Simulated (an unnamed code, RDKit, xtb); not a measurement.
**Isomers of C4H7Cl2FSi, a sample narrowed down**

Which of a sample of isomers of C4H7Cl2FSi is the most stable in the gas at 298.15 K, and what are its properties? The sample is small against all isomers, and the most stable one of this formula need not be in it.

Plan: many cheap relaxations first (GFN2-xTB), then density-functional screening, relaxation at B3LYP/def2-SVP, vibrations (at GFN2-xTB) and a final energy. The numbers are computed, not measured.

## 1. Drawing up candidates

Isomers were taken from a list of plausible structures; this is a sample, not all of them. That gives 6 candidates.

```csv
label,SMILES,spin
c208,FC[C@@H]1[SiH2][C@H]1C(Cl)Cl,singlet
c250,F[C@@H](Cl)[C@@H]1C[Si@@H]1CCl,singlet
c253,F[C@@H](Cl)[C@@H](Cl)[C@@H]1C[SiH2]1,singlet
c444,F/C=C(\C[SiH3])C(Cl)Cl,singlet
c724,FC[Si@@H]1C[C@H]1C(Cl)Cl,singlet
c875,C/C(=C(/F)[SiH3])C(Cl)Cl,singlet
```

Candidates are built by distance geometry, with a force field where one applies, in up to four conformers (letters a to d).

## 2. Search with GFN2-xTB

All 21 starts are relaxed the same way. One of them, c724d (taken from a list of plausible isomers, embedded by distance geometry and MMFF94), in full:

The input, start.xyz:

```xyz
15
c724d
C     -1.593946    -0.666286     2.175515
C      1.150569     0.453419     0.948002
C      0.169050     1.308838     0.267609
C     -0.321826     1.095236    -1.128644
Cl    -0.948771     2.649960    -1.692824
Cl     1.003525     0.614204    -2.255261
F     -2.532261     0.099017     1.466482
Si    -0.076425    -0.832249     1.113830
H     -2.057335    -1.590911     2.482826
H     -1.394536    -0.028386     3.084013
H     -0.360387    -1.575156    -0.117573
H      1.551194     0.843627     1.910388
H      2.054746     0.125805     0.413252
H     -0.562640     1.772142     0.889476
H     -1.120005     0.395280    -1.243185
```

The run is started by

```sh
xtb start.xyz --gfn 2 --opt
```

Standard output, shortened:

```text
* xtb version 6.7.1
[...]
          :  # basis functions                  57          :
[...]
          :  # electrons                        48          :
[...]
          :  Hamiltonian                  GFN2-xTB          :
[...]
          :  net charge                          0          :
          :  unpaired electrons                  0          :
[...]
   *** convergence criteria satisfied after 16 iterations ***
[...]
   *** GEOMETRY OPTIMIZATION CONVERGED AFTER 45 ITERATIONS ***
[...]
   *** convergence criteria satisfied after 3 iterations ***
[...]
         ::                     SUMMARY                     ::
         :::::::::::::::::::::::::::::::::::::::::::::::::::::
         :: total energy             -27.632495126317 Eh    ::
         :: gradient norm              0.000415971867 Eh/a0 ::
         :: HOMO-LUMO gap              3.969912634311 eV    ::
         ::.................................................::
         :: SCC energy               -27.827625829003 Eh    ::
         :: -> isotropic ES            0.040968139060 Eh    ::
         :: -> anisotropic ES         -0.001533925839 Eh    ::
         :: -> anisotropic XC          0.001413546374 Eh    ::
         :: -> dispersion             -0.012441150708 Eh    ::
         :: repulsion energy           0.195130702686 Eh    ::
         :: add. restraining           0.000000000000 Eh    ::
         :: total charge               0.000000000000 e     ::
         :::::::::::::::::::::::::::::::::::::::::::::::::::::
[...]
        24        2.0000           -0.3805624             -10.3556 (HOMO)
        25                         -0.2346708              -6.3857 (LUMO)
[...]
     #   Z          covCN         q      C6AA      α(0)
     1   6          3.504     0.004    22.080     6.964
     2   6          3.703    -0.157    23.720     6.964
     3   6          3.818    -0.130    22.969     6.821
     4   6          3.681     0.142    18.481     6.157
     5  17          1.069    -0.182   104.902    15.670
     6  17          1.094    -0.170   104.516    15.641
     7   9          0.792    -0.270    11.978     4.088
     8  14          3.578     0.458    99.499    19.180
     9   1          0.924     0.041     2.436     2.441
    10   1          0.924     0.054     2.266     2.354
    11   1          0.922    -0.011     3.258     2.823
    12   1          0.926     0.051     2.309     2.376
    13   1          0.926     0.051     2.301     2.372
    14   1          0.925     0.049     2.338     2.391
[...]
     #   Z sym  total        # sym  WBO       # sym  WBO       # sym  WBO
 ---------------------------------------------------------------------------
     1   6      3.868 --     9      0.985    10      0.978     7      0.946
                             8      0.825
     2   6      3.957 --     3      0.985    13      0.983    12      0.976
                             8      0.904
     3   6      3.933 --     4      1.054     2      0.985    14      0.967
                             8      0.820
     4   6      3.911 --     3      1.054    15      0.970     6      0.954
                             5      0.923
     5  17      1.028 --     4      0.923
     6  17      1.058 --     4      0.954
     7   9      0.988 --     1      0.946
     8  14      3.506 --     2      0.904    11      0.862     1      0.825
                             3      0.820
[...]
molecular dipole:
                 x           y           z       tot (Debye)
 q only:        0.082      -0.461       0.818
   full:        0.090      -0.155       0.796       2.073
molecular quadrupole (traceless):
[...]
          | TOTAL ENERGY              -27.632495126317 Eh   |
          | GRADIENT NORM               0.000415971867 Eh/α |
          | HOMO-LUMO GAP               3.969912634311 eV   |
           -------------------------------------------------
[...]
```

Hardware: 4 threads of Arm Neoverse V1, shared host.

## 3. The minima found

21 of the 21 relaxations converged. 21 distinct structures remain:

```csv
label,start,SMILES after,spin,energy (kcal/mol)
c875a,drawn,C/C(=C(/F)[SiH3])C(Cl)Cl,singlet,0.0
c444a,drawn,F/C=C(\C[SiH3])C(Cl)Cl,singlet,2.6
c444b,drawn,F/C=C(\C[SiH3])C(Cl)Cl,singlet,2.9
c875b,drawn,C/C(=C(/F)[SiH3])C(Cl)Cl,singlet,3.3
c444c,drawn,F/C=C(\C[SiH3])C(Cl)Cl,singlet,5.0
c208b,drawn,FC[C@@H]1[SiH2][C@H]1C(Cl)Cl,singlet,14.7
c208c,drawn,FC[C@@H]1[SiH2][C@H]1C(Cl)Cl,singlet,15.3
c208a,drawn,FC[C@@H]1[SiH2][C@H]1C(Cl)Cl,singlet,15.4
c208d,drawn,FC[C@@H]1[SiH2][C@H]1C(Cl)Cl,singlet,15.7
c253a,drawn,F[C@@H](Cl)[C@@H](Cl)[C@@H]1C[SiH2]1,singlet,17.5
c253c,drawn,F[C@@H](Cl)[C@@H](Cl)[C@@H]1C[SiH2]1,singlet,17.6
c253d,drawn,F[C@@H](Cl)[C@@H](Cl)[C@@H]1C[SiH2]1,singlet,19.7
c253b,drawn,F[C@@H](Cl)[C@@H](Cl)[C@@H]1C[SiH2]1,singlet,20.3
c250a,drawn,F[C@@H](Cl)[C@@H]1C[Si@@H]1CCl,singlet,25.7
c250c,drawn,F[C@@H](Cl)[C@@H]1C[Si@@H]1CCl,singlet,26.3
c250b,drawn,F[C@@H](Cl)[C@@H]1C[Si@@H]1CCl,singlet,26.4
c250d,drawn,F[C@@H](Cl)[C@@H]1C[Si@@H]1CCl,singlet,26.8
c724d,drawn,FC[Si@@H]1C[C@H]1C(Cl)Cl,singlet,26.9
c724a,drawn,FC[Si@@H]1C[C@H]1C(Cl)Cl,singlet,27.0
c724c,drawn,FC[Si@@H]1C[C@H]1C(Cl)Cl,singlet,27.5
c724b,drawn,FC[Si@@H]1C[C@H]1C(Cl)Cl,singlet,28.0
```

## 4. Single points on the low minima

A choice of the minima (the low ones first, few conformers of a pattern, up to a cap) and the lowest that fell apart get a single point at r2SCAN-D4/def2-SVP on the tight-binding geometry, and one at HF/STO-3G for comparison. The lowest singlets are also tried as triplets at the same geometry (label ending in t). Within 30 kcal/mol but not screened, among others: c444c, c208a, c208d, c253d, c253b, c250b, c250d, c724c, c724b. The first, c875a:

The input, input.yaml:

```yaml
crystal:
  periodic: [false, false, false]
  atoms:
    - {symbol: C, position_ang: [-1.108752, -1.877488, -0.738819]}
    - {symbol: C, position_ang: [-0.864947, -1.012804, 0.453666]}
    - {symbol: C, position_ang: [-0.548204, 0.277488, 0.348396]}
    - {symbol: C, position_ang: [-0.997477, -1.665709, 1.791627]}
    - {symbol: Cl, position_ang: [0.153451, -3.021101, 1.951133]}
    - {symbol: Cl, position_ang: [-2.656730, -2.290470, 2.023587]}
    - {symbol: F, position_ang: [-0.347732, 0.985894, 1.495609]}
    - {symbol: Si, position_ang: [-0.319476, 1.334497, -1.215746]}
    - {symbol: H, position_ang: [-2.118390, -2.283680, -0.698159]}
    - {symbol: H, position_ang: [-0.986500, -1.315811, -1.658994]}
    - {symbol: H, position_ang: [-0.413339, -2.715788, -0.734870]}
    - {symbol: H, position_ang: [0.752172, 0.741457, -2.016893]}
    - {symbol: H, position_ang: [-1.580972, 1.336156, -1.957964]}
    - {symbol: H, position_ang: [0.033810, 2.669460, -0.746469]}
    - {symbol: H, position_ang: [-0.798570, -0.979734, 2.616233]}
basis:
  gaussian: {orbitals: def2-SVP}
hamiltonian: {xc: r2scan, dispersion: d4}
scf: {lower_state_search: off}
```

The run is started by

```sh
dft run input.yaml --threads 4 --pin off --max-ram 7830MiB --events-out events.jsonl --progress --plain --runs-dir runs
```

Standard output, shortened:

```text
Warning: RAYON_NUM_THREADS=4 ignored (pool sized by the plan → 4); use --threads N
Functional definition: r2SCAN
  name "r2SCAN"
[...]
1772 factors; their error is unknown
[...]
mean field -39879.49478181 eV, -1465.5444019390 hartree, gradient 3.3e-6 eV, S^2 0.000000; 0 other end points of the search recorded, 0 dependent functions left out
reference -39879.49479203 eV, -1465.5444023147 hartree; 44, 44 occupied and 115, 115 virtual orbitals, 1772 factors
Total energy: -39879.61941162 eV, -1465.5489820000 hartree
Checks for a lower state left out: stability, starts, cluster_reference, orbital_swaps, neighbouring_geometries, increment
```

Wall time 3.6 s (4 threads of Arm Neoverse V1, shared host); peak memory 0.24 GiB.

Relative energies in kcal/mol, each column from its lowest structure that stays in one piece:

```
 label                                SMILES     spin  GFN2-xTB  HF/STO-3G  r2SCAN-D4/def2-SVP
 c444b                F/C=C(\C[SiH3])C(Cl)Cl  singlet       2.9        5.2                 0.0
 c250a        F[C@@H](Cl)[C@@H]1C[Si@@H]1CCl  singlet      25.7        1.7                 0.3
 c875a              C/C(=C(/F)[SiH3])C(Cl)Cl  singlet       0.0        0.0                 0.7
 c250c        F[C@@H](Cl)[C@@H]1C[Si@@H]1CCl  singlet      26.3        2.3                 2.4
 c444a                F/C=C(\C[SiH3])C(Cl)Cl  singlet       2.6        6.3                 3.9
 c253a  F[C@@H](Cl)[C@@H](Cl)[C@@H]1C[SiH2]1  singlet      17.5       13.0                 4.3
 c253c  F[C@@H](Cl)[C@@H](Cl)[C@@H]1C[SiH2]1  singlet      17.6       11.5                 5.1
 c875b              C/C(=C(/F)[SiH3])C(Cl)Cl  singlet       3.3        2.8                 5.9
 c208b          FC[C@@H]1[SiH2][C@H]1C(Cl)Cl  singlet      14.7       15.8                 8.7
 c208c          FC[C@@H]1[SiH2][C@H]1C(Cl)Cl  singlet      15.3       18.0                 9.7
 c724d              FC[Si@@H]1C[C@H]1C(Cl)Cl  singlet      26.9       14.3                11.9
 c724a              FC[Si@@H]1C[C@H]1C(Cl)Cl  singlet      27.0       12.3                12.4
c875at              C/C(=C(/F)[SiH3])C(Cl)Cl  triplet         –          –                85.3
c444bt                F/C=C(\C[SiH3])C(Cl)Cl  triplet         –          –                89.3
c250at        F[C@@H](Cl)[C@@H]1C[Si@@H]1CCl  triplet         –          –               119.6
```

Measured from c444b, GFN2-xTB misplaces c250a by 22 kcal/mol against r2SCAN-D4/def2-SVP, so minima dropped on its energies alone could hide the lowest isomer.

## 5. Third filter: density-functional geometries

6 candidates are relaxed at B3LYP/def2-SVP (chosen among the lowest in one piece, one conformer a pattern). The first, c444b:

The input, input.yaml:

```yaml
crystal:
  periodic: [false, false, false]
  atoms:
    - {symbol: C, position_ang: [-0.888751, -0.535140, -0.402467]}
    - {symbol: C, position_ang: [-0.502970, -0.482665, 0.869530]}
    - {symbol: C, position_ang: [-0.109393, 0.780453, 1.546848]}
    - {symbol: C, position_ang: [-0.474041, -1.752945, 1.647313]}
    - {symbol: Cl, position_ang: [1.148169, -2.065722, 2.310316]}
    - {symbol: Cl, position_ang: [-1.642443, -1.669288, 2.998727]}
    - {symbol: F, position_ang: [-0.960819, 0.574123, -1.156245]}
    - {symbol: Si, position_ang: [1.652237, 1.369286, 1.057878]}
    - {symbol: H, position_ang: [-1.184144, -1.418690, -0.947531]}
    - {symbol: H, position_ang: [-0.806613, 1.568214, 1.261110]}
    - {symbol: H, position_ang: [-0.173969, 0.653782, 2.626058]}
    - {symbol: H, position_ang: [1.831592, 2.679686, 1.683755]}
    - {symbol: H, position_ang: [2.652809, 0.425690, 1.548414]}
    - {symbol: H, position_ang: [1.717551, 1.469455, -0.397721]}
    - {symbol: H, position_ang: [-0.748239, -2.621484, 1.045787]}
basis:
  gaussian:
    orbitals: def2-SVP
total_charge: 0
scf:
  lower_state_search: "off"
hamiltonian:
  xc: {name: B3LYP}
relax:
  f_tol: 0.006
```

The run is started by

```sh
dft run input.yaml --threads 4 --pin off --max-ram 7830MiB --events-out events.jsonl --progress --plain --runs-dir runs
```

Standard output, shortened:

```text
Warning: RAYON_NUM_THREADS=4 ignored (pool sized by the plan → 4); use --threads N
[...]
Functional definition: B3LYP
  name "B3LYP"
[...]
1708 factors; integrals over basis functions are off by at most 6.4e-4 eV
[...]
mean field -39886.72906190 eV, -1465.8102568289 hartree, gradient 8.1e-6 eV, S^2 0.000000; 0 other end points of the search recorded, 0 dependent functions left out
[...]
reference -39886.72935688 eV, -1465.8102676692 hartree; 44, 44 occupied and 115, 115 virtual orbitals, 1708 factors
relax step   1: F+E_penalty+E_count = -39886.72906190 eV  Δ(F+E_penalty+E_count) = +0.000e0 eV  max|allowed force component| = 7.759e-1 eV/Å  Δτ_max = 0.0000 Å  (15 SCF iters, accepted)
[...]
relax step   7: F+E_penalty+E_count = -39886.82575496 eV  Δ(F+E_penalty+E_count) = -3.749e-4 eV  max|allowed force component| = 3.331e-2 eV/Å  Δτ_max = 0.0249 Å  (21 SCF iters, accepted)
[...]
Atom 6 at    -1.313981     0.588405    -1.115945 Å, force    -0.000155    -0.000824     0.000042 eV/Å
Atom 7 at     1.712687     1.331254     1.238907 Å, force     0.002564    -0.004018    -0.000771 eV/Å
Atom 8 at    -1.459538    -1.422280    -0.889277 Å, force    -0.000342    -0.000260     0.000678 eV/Å
Atom 9 at    -0.713436     1.651729     1.037655 Å, force    -0.000691     0.000508    -0.000457 eV/Å
Atom 10 at    -0.341803     0.804986     2.546927 Å, force    -0.000408     0.000665     0.000139 eV/Å
Atom 11 at     1.784398     2.819541     1.350174 Å, force    -0.001863    -0.001429     0.000476 eV/Å
Atom 12 at     2.595803     0.743897     2.282389 Å, force    -0.000965     0.000755     0.000393 eV/Å
Atom 13 at     2.195929     0.927958    -0.112429 Å, force    -0.000837     0.001720    -0.000201 eV/Å
Atom 14 at    -0.814315    -2.600147     0.964271 Å, force    -0.000853     0.000426    -0.000240 eV/Å
Dipole moment:    -0.210886    -0.120112    -0.176784 e Å
Checks for a lower state left out: stability, starts, cluster_reference, orbital_swaps, neighbouring_geometries, increment
```

Wall time 90 s (4 threads of Arm Neoverse V1, shared host); peak memory 0.46 GiB.

Energy change by step (eV): 0.0000, -0.0835, -0.0940, -0.0953, -0.0960, -0.0963, -0.0967, -0.0973, -0.0978, -0.0984, -0.0997, -0.1001, -0.1011, -0.1018, -0.1027, -0.1017, -0.0754, -0.1030, -0.1040, -0.1033, -0.1046, -0.1048, -0.1050, -0.1050, -0.1051, -0.1051.

After the run. Bond lengths: C1–C2 1.341 Å, C2–C3 1.502 Å, C2–C4 1.494 Å, C4–Cl5 1.815 Å, C4–Cl6 1.808 Å, C1–F7 1.336 Å, C3–Si8 1.917 Å, C1–H9 1.094 Å, C3–H10 1.101 Å, C3–H11 1.102 Å, Si8–H12 1.494 Å, Si8–H13 1.488 Å, Si8–H14 1.491 Å, C4–H15 1.095 Å. Some angles: C1–C2–C3 122.5°, C1–C2–C4 116.3°, C3–C2–C4 121.2°, C2–C1–F7 121.7°, C2–C3–Si8 117.3°, C2–C4–Cl5 111.6°, C2–C4–Cl6 111.8°, Cl5–C4–Cl6 109.6°, C2–C1–H9 125.4°, F7–C1–H9 112.8°.

## 6. Ranking at B3LYP/def2-SVP

| label | spin | r2SCAN-D4/def2-SVP (kcal/mol) | B3LYP/def2-SVP, relaxed (kcal/mol) | time |
| --- | --- | --- | --- | --- |
| c444b | singlet | 0.0 | 0.0 | 90 s |
| c875a | singlet | 0.7 | 0.5 | 21 s |
| c250a | singlet | 0.3 | 3.2 | 35 s |
| c253a | singlet | 4.3 | 8.7 | 28 s |
| c208b | singlet | 8.7 | 11.3 | 35 s |
| c724d | singlet | 11.9 | 13.8 | 39 s |

c444b: Bond lengths: C1–C2 1.341 Å, C2–C3 1.502 Å, C2–C4 1.494 Å, C4–Cl5 1.815 Å, C4–Cl6 1.808 Å, C1–F7 1.336 Å, C3–Si8 1.917 Å, C1–H9 1.094 Å, C3–H10 1.101 Å, C3–H11 1.102 Å, Si8–H12 1.494 Å, Si8–H13 1.488 Å, Si8–H14 1.491 Å, C4–H15 1.095 Å. Some angles: C1–C2–C3 122.5°, C1–C2–C4 116.3°, C3–C2–C4 121.2°, C2–C1–F7 121.7°, C2–C3–Si8 117.3°, C2–C4–Cl5 111.6°, C2–C4–Cl6 111.8°, Cl5–C4–Cl6 109.6°, C2–C1–H9 125.4°, F7–C1–H9 112.8°.

c875a: Bond lengths: C1–C2 1.502 Å, C2–C3 1.348 Å, C2–C4 1.501 Å, C4–Cl5 1.809 Å, C4–Cl6 1.810 Å, C3–F7 1.362 Å, C3–Si8 1.903 Å, C1–H9 1.102 Å, C1–H10 1.099 Å, C1–H11 1.102 Å, Si8–H12 1.490 Å, Si8–H13 1.490 Å, Si8–H14 1.486 Å, C4–H15 1.092 Å. Some angles: C1–C2–C3 122.8°, C1–C2–C4 118.3°, C3–C2–C4 118.9°, C2–C3–F7 118.8°, C2–C3–Si8 128.3°, F7–C3–Si8 112.9°, C2–C4–Cl5 111.2°, C2–C4–Cl6 111.1°, Cl5–C4–Cl6 110.1°, C2–C1–H9 110.3°.

c250a: Bond lengths: C1–C2 1.499 Å, C2–C3 1.556 Å, C1–Cl5 1.810 Å, C4–Cl6 1.816 Å, C1–F7 1.374 Å, C2–Si8 1.877 Å, C3–Si8 1.863 Å, C4–Si8 1.884 Å, C1–H9 1.101 Å, C2–H10 1.097 Å, C3–H11 1.097 Å, C3–H12 1.096 Å, Si8–H13 1.480 Å, C4–H14 1.098 Å, C4–H15 1.100 Å. Some angles: C1–C2–C3 117.9°, C1–C2–Si8 124.8°, C3–C2–Si8 64.9°, C2–C1–Cl5 111.3°, C2–C1–F7 110.6°, Cl5–C1–F7 108.6°, C2–C3–Si8 65.9°, Cl6–C4–Si8 110.0°, C2–Si8–C3 49.2°, C2–Si8–C4 120.5°.

c253a: Bond lengths: C1–C2 1.531 Å, C2–C3 1.497 Å, C3–C4 1.545 Å, C1–Cl5 1.796 Å, C2–Cl6 1.835 Å, C1–F7 1.364 Å, C3–Si8 1.883 Å, C4–Si8 1.866 Å, C1–H9 1.099 Å, C2–H10 1.101 Å, C3–H11 1.096 Å, C4–H12 1.097 Å, C4–H13 1.095 Å, Si8–H14 1.480 Å, Si8–H15 1.480 Å. Some angles: C1–C2–C3 115.4°, C1–C2–Cl6 107.8°, C3–C2–Cl6 111.8°, C2–C1–Cl5 113.2°, C2–C1–F7 108.6°, Cl5–C1–F7 109.1°, C2–C3–C4 119.0°, C2–C3–Si8 122.0°, C4–C3–Si8 65.1°, C3–C4–Si8 66.2°.

## 7. Vibrations and thermal terms

The lowest few in one piece go on as finalists (c724d drops out). In this search the thermal terms come from GFN2-xTB at its own nearest minimum. The first, c444b:

The input, start.xyz:

```xyz
15
c444b
C     -1.119517    -0.513135    -0.385172
C     -0.566529    -0.461329     0.835007
C     -0.122793     0.827487     1.466874
C     -0.401954    -1.767096     1.542513
Cl     1.347893    -2.171036     1.802050
Cl    -1.271866    -1.785478     3.127829
F     -1.313981     0.588405    -1.115945
Si     1.712687     1.331254     1.238907
H     -1.459538    -1.422280    -0.889277
H     -0.713436     1.651729     1.037655
H     -0.341803     0.804986     2.546927
H      1.784398     2.819541     1.350174
H      2.595803     0.743897     2.282389
H      2.195929     0.927958    -0.112429
H     -0.814315    -2.600147     0.964271
```

The run is started by

```sh
xtb start.xyz --gfn 2 --ohess tight
```

Standard output, shortened:

```text
* xtb version 6.7.1
[...]
          :  # basis functions                  57          :
[...]
          :  # electrons                        48          :
[...]
          :  Hamiltonian                  GFN2-xTB          :
[...]
          :  net charge                          0          :
          :  unpaired electrons                  0          :
[...]
   *** convergence criteria satisfied after 15 iterations ***
[...]
   *** GEOMETRY OPTIMIZATION CONVERGED AFTER 16 ITERATIONS ***
[...]
   *** convergence criteria satisfied after 3 iterations ***
[...]
         ::                     SUMMARY                     ::
         :::::::::::::::::::::::::::::::::::::::::::::::::::::
         :: total energy             -27.670960603820 Eh    ::
         :: gradient norm              0.000112064227 Eh/a0 ::
         :: HOMO-LUMO gap              4.077834559078 eV    ::
         ::.................................................::
         :: SCC energy               -27.880527927319 Eh    ::
         :: -> isotropic ES            0.029777657624 Eh    ::
         :: -> anisotropic ES          0.003554537261 Eh    ::
         :: -> anisotropic XC          0.003114770392 Eh    ::
         :: -> dispersion             -0.014498544177 Eh    ::
         :: repulsion energy           0.209567323499 Eh    ::
         :: add. restraining           0.000000000000 Eh    ::
         :: total charge               0.000000000000 e     ::
         :::::::::::::::::::::::::::::::::::::::::::::::::::::
[...]
        24        2.0000           -0.4004300             -10.8963 (HOMO)
        25                         -0.2505728              -6.8184 (LUMO)
[...]
molecular dipole:
                 x           y           z       tot (Debye)
 q only:        0.366       0.128      -0.178
   full:        0.032      -0.195      -0.129       0.599
molecular quadrupole (traceless):
[...]
          | TOTAL ENERGY              -27.670960604783 Eh   |
          | TOTAL ENTHALPY            -27.565255794495 Eh   |
          | TOTAL FREE ENERGY         -27.613482530861 Eh   |
          | GRADIENT NORM               0.000108444945 Eh/α |
[...]
```

## 8. Zero-point energy and free-energy terms

As xtb prints them, at 298.15 K, with its own treatment of low modes:

| label | SMILES | spin | lowest mode (cm⁻¹) | zero-point (kcal/mol) | G − E (kcal/mol) |
| --- | --- | --- | --- | --- | --- |
| c444b | F/C=C(\C[SiH3])C(Cl)Cl | singlet | 22 | 59.1 | 36.1 |
| c875a | C/C(=C(/F)[SiH3])C(Cl)Cl | singlet | 31 | 58.8 | 35.2 |
| c250a | F[C@@H](Cl)[C@@H]1C[Si@@H]1CCl | singlet | 27 | 62.4 | 39.2 |
| c253a | F[C@@H](Cl)[C@@H](Cl)[C@@H]1C[SiH2]1 | singlet | 39 | 61.2 | 38.6 |
| c208b | FC[C@@H]1[SiH2][C@H]1C(Cl)Cl | singlet | 42 | 61.3 | 38.4 |

(Continued in part 2 of 2.)
